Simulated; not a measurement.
Working through an atomisation energy of H₅N₂Si, SMILES [NH][SiH2]N

Program: an electronic-structure code, Python API.

Run as a notebook:

In [1]:
```python
from collections import Counter

import dft
```

In [2]:
```python
config = {
    "basis": "6-31G*",
    "xc": "CAM-B3LYP",
}
```

In [3]:
```python
def energy_of(molecule, charge=0, unpaired=0):
    calc = (
        molecule.calculation()
        .basis(gaussian=config["basis"])
        .functional(config["xc"])
    )
    if charge:
        calc = calc.charge(charge)
    if unpaired:
        calc = calc.spin("collinear", total=unpaired)
    report = calc.run().report
    if report["published_state_doubts"]:
        print("  doubts:", report["published_state_doubts"])
    return report["free_energy_ev"]
```

In [4]:
```python
mol = (
    dft.Crystal.molecule()
    .atom("N", (-1.2065, 0.0959, 0.4554))
    .atom("Si", (0.2721, 0.4857, -0.3066))
    .atom("N", (0.8123, -1.0661, 0.0423))
    .atom("H", (-1.7605, 0.9927, 0.3539))
    .atom("H", (0.1436, 0.6515, -1.7822))
    .atom("H", (1.035, 1.5168, 0.4503))
    .atom("H", (0.6692, -1.1133, 1.0576))
    .atom("H", (0.127, -1.6204, -0.3264))
)
```

In [5]:
```python
unpaired = {"N": 3, "Si": 2, "H": 1}
counts = Counter(site.symbol for site in mol.cartesian_sites)
atom_energy = {s: energy_of(dft.Crystal.molecule().atom(s, (0, 0, 0)), 0, unpaired[s]) for s in counts}
whole = energy_of(mol, 0, 1)
for s, e in atom_energy.items():
    print(f"{s:2s} x{counts[s]}  {e:14.5f} eV")
print(f"H5N2Si: {whole:.5f} eV")
split = sum(counts[s] * e for s, e in atom_energy.items()) - whole
print(f"atomisation energy (no zero-point term): {96.485332 * split:.1f} kJ/mol, {split / sum(counts.values()):.3f} eV an atom")
```
```text
N  x2     -1484.73526 eV
Si x1     -7873.78869 eV
H  x5       -13.51936 eV
H5N2Si: -10934.94800 eV
atomisation energy (no zero-point term): 2324.5 kJ/mol, 3.012 eV an atom
```

2324.5 kJ/mol from the electronic energies, without the zero-point term.

What to keep in mind:
- Total energies depend on the basis set; only differences at equal settings carry meaning.
- The geometry is a force-field or estimated start, not a minimum of this method, and the basis set is short of its limit. All parts are taken at fixed geometry, without zero-point energy.
- The species is open-shell (spin multiplicity 2).
- Run time: 4.9 s on 1 thread of Arm Neoverse V1, with other jobs on the host, peak memory 0.21 GiB.

(Lines on the test bed's own set-up are left out of the output.)
